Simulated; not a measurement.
# Si46BC48: the cost of one run

All numbers are computed with an electronic-structure code (PAW, plane waves).

## (1) The system as built

95 atoms (46 Si, 1 B, 48 C); a = 9.234 Å, b = 10.663 Å, c = 10.076 Å, α = 90.00°, β = 90.00°, γ = 90.00°. All atoms were shaken off their sites by about 0.02 Å along each axis. Defect site 1: (0.333, 0.500, 0.500). Defect site 2: (0.167, 0.250, 0.500). Starting moments add up to 1 μB.

Steps to follow: (2) PBEsol relaxation at the single k point (¼, ¼, ¼), on 7 threads of Arm Neoverse-V2; (3) HSE06 single point at the single k point (¼, ¼, ¼), on 7 threads of Arm Neoverse-V2.

## (2) Relaxing the atoms with PBEsol

Contents of in.yaml:

```yaml
crystal:
  lattice:
    - [9.234204, 0.000000, 0.000000]
    - [0.000000, 10.662740, 0.000000]
    - [0.000000, 0.000000, 10.075947]
  atoms:
    - { symbol: Si, position: [0.999075, 0.999816, 0.501115] }
    - { symbol: Si, position: [0.330722, 0.997519, 0.497936] }
    - { symbol: Si, position: [0.001686, 0.498837, 0.498874] }
    - { symbol: Si, position: [0.667528, 0.002268, 0.497260] }
    - { symbol: Si, position: [0.504118, 0.250177, 0.500042] }
    - { symbol: Si, position: [0.167118, 0.750101, 0.502373] }
    - { symbol: Si, position: [0.831996, 0.250175, 0.501511] }
    - { symbol: Si, position: [0.668031, 0.497867, 0.501927] }
    - { symbol: Si, position: [0.500286, 0.751382, 0.500376] }
    - { symbol: Si, position: [0.833798, 0.750014, 0.504209] }
    - { symbol: Si, position: [0.997728, 0.166388, 0.251454] }
    - { symbol: Si, position: [0.332650, 0.167820, 0.250501] }
    - { symbol: Si, position: [0.164486, 0.417190, 0.249199] }
    - { symbol: Si, position: [0.003390, 0.664199, 0.246630] }
    - { symbol: Si, position: [0.667460, 0.170798, 0.248812] }
    - { symbol: Si, position: [0.499217, 0.415621, 0.247574] }
    - { symbol: Si, position: [0.333592, 0.666707, 0.245641] }
    - { symbol: Si, position: [0.164369, 0.916931, 0.249841] }
    - { symbol: Si, position: [0.832029, 0.417072, 0.248933] }
    - { symbol: Si, position: [0.668905, 0.663631, 0.244213] }
    - { symbol: Si, position: [0.497757, 0.916729, 0.249752] }
    - { symbol: Si, position: [0.834845, 0.918840, 0.251125] }
    - { symbol: Si, position: [0.160888, 0.086731, 0.749394] }
    - { symbol: Si, position: [0.003842, 0.332058, 0.751287] }
    - { symbol: Si, position: [0.500510, 0.085733, 0.751613] }
    - { symbol: Si, position: [0.332477, 0.333216, 0.750695] }
    - { symbol: Si, position: [0.167499, 0.583295, 0.746407] }
    - { symbol: Si, position: [0.000375, 0.836931, 0.748348] }
    - { symbol: Si, position: [0.832229, 0.084770, 0.747733] }
    - { symbol: Si, position: [0.668993, 0.331458, 0.748851] }
    - { symbol: Si, position: [0.499625, 0.582025, 0.747245] }
    - { symbol: Si, position: [0.331191, 0.834243, 0.747068] }
    - { symbol: Si, position: [0.836667, 0.585026, 0.750014] }
    - { symbol: Si, position: [0.670986, 0.831032, 0.751516] }
    - { symbol: Si, position: [0.000735, 0.001007, 0.000978] }
    - { symbol: Si, position: [0.333617, 0.996372, 0.999210] }
    - { symbol: Si, position: [0.164327, 0.251440, 0.001306] }
    - { symbol: Si, position: [0.001352, 0.500265, 0.002580] }
    - { symbol: Si, position: [0.666087, 0.997385, 0.001813] }
    - { symbol: Si, position: [0.501879, 0.251125, 0.997162] }
    - { symbol: Si, position: [0.336743, 0.498669, 0.000045] }
    - { symbol: Si, position: [0.165790, 0.746725, 0.000790] }
    - { symbol: Si, position: [0.834370, 0.247943, 0.000488] }
    - { symbol: Si, position: [0.669457, 0.500914, 0.001391] }
    - { symbol: Si, position: [0.500954, 0.751566, 0.001360] }
    - { symbol: Si, position: [0.834429, 0.749523, 0.001874] }
    - { symbol: B, position: [0.332196, 0.500839, 0.499123], spin: 0.125 }
    - { symbol: C, position: [0.000962, 0.000351, 0.186401] }
    - { symbol: C, position: [0.330856, 0.999633, 0.187109] }
    - { symbol: C, position: [0.167115, 0.246984, 0.184686] }
    - { symbol: C, position: [0.999159, 0.503435, 0.185023] }
    - { symbol: C, position: [0.663316, 0.999730, 0.187287] }
    - { symbol: C, position: [0.503710, 0.248537, 0.186759] }
    - { symbol: C, position: [0.333402, 0.502210, 0.188367] }
    - { symbol: C, position: [0.167284, 0.748484, 0.187178] }
    - { symbol: C, position: [0.831515, 0.254455, 0.187808] }
    - { symbol: C, position: [0.666711, 0.500658, 0.189345] }
    - { symbol: C, position: [0.499037, 0.747918, 0.186834] }
    - { symbol: C, position: [0.832540, 0.751790, 0.188413] }
    - { symbol: C, position: [0.999075, 0.000869, 0.687568] }
    - { symbol: C, position: [0.333567, 0.999737, 0.687105] }
    - { symbol: C, position: [0.167695, 0.253135, 0.691101], spin: 0.125 }
    - { symbol: C, position: [0.001658, 0.502164, 0.690206] }
    - { symbol: C, position: [0.670087, 0.997520, 0.685665] }
    - { symbol: C, position: [0.500711, 0.248760, 0.687493] }
    - { symbol: C, position: [0.333322, 0.501902, 0.690303], spin: 0.125 }
    - { symbol: C, position: [0.166784, 0.746748, 0.688888] }
    - { symbol: C, position: [0.831879, 0.252937, 0.686230] }
    - { symbol: C, position: [0.670411, 0.505253, 0.684547] }
    - { symbol: C, position: [0.501358, 0.751089, 0.686191] }
    - { symbol: C, position: [0.835501, 0.748552, 0.690071] }
    - { symbol: C, position: [0.001588, 0.165741, 0.439038], spin: 0.125 }
    - { symbol: C, position: [0.335565, 0.167493, 0.435052], spin: 0.125 }
    - { symbol: C, position: [0.168618, 0.416517, 0.435812], spin: 0.125 }
    - { symbol: C, position: [0.000588, 0.664295, 0.438770] }
    - { symbol: C, position: [0.663420, 0.167132, 0.436835] }
    - { symbol: C, position: [0.498974, 0.417119, 0.436622], spin: 0.125 }
    - { symbol: C, position: [0.334437, 0.665904, 0.441580], spin: 0.125 }
    - { symbol: C, position: [0.161948, 0.916791, 0.439057] }
    - { symbol: C, position: [0.831342, 0.416491, 0.442712] }
    - { symbol: C, position: [0.668432, 0.668389, 0.441603] }
    - { symbol: C, position: [0.498892, 0.914127, 0.437931] }
    - { symbol: C, position: [0.834793, 0.918095, 0.436528] }
    - { symbol: C, position: [0.165530, 0.086180, 0.938861] }
    - { symbol: C, position: [0.002338, 0.332940, 0.939693] }
    - { symbol: C, position: [0.496699, 0.083224, 0.937233] }
    - { symbol: C, position: [0.333201, 0.330411, 0.935690] }
    - { symbol: C, position: [0.163685, 0.584039, 0.939251] }
    - { symbol: C, position: [0.997883, 0.833081, 0.938086] }
    - { symbol: C, position: [0.836003, 0.085006, 0.933825] }
    - { symbol: C, position: [0.664924, 0.333796, 0.936182] }
    - { symbol: C, position: [0.498096, 0.582584, 0.938949] }
    - { symbol: C, position: [0.334062, 0.835547, 0.938269] }
    - { symbol: C, position: [0.829290, 0.582078, 0.935467] }
    - { symbol: C, position: [0.667025, 0.836515, 0.939519] }
  symmetry: { detect: false }
kpoints:
  mp_grid: { grid: [1, 1, 1], shift: [0.25, 0.25, 0.25] }
hamiltonian:
  xc: pbesol
total_charge: 2
magnetization:
  spin_polarized: true
scf:
  occupations: { method: fermi_dirac, width: 0.01 }
relax:
  f_tol: 0.03
  max_steps: 80
  escape_saddle: false
  adjacent_minimum: "off"
output:
  forces: true
  eigenvalues: true
  populations: true
  charged_corrections: { epsilon: 9.7 }
```

Command:

```bash
$ dft run in.yaml --threads 7 --pin off --max-ram 26600MiB --runs-dir r --events-out ev --progress --plain
```

What time and memory should one allow on 7 threads of Arm Neoverse-V2, shared host?

About 3.6 min, with a peak of 3.2 GiB.
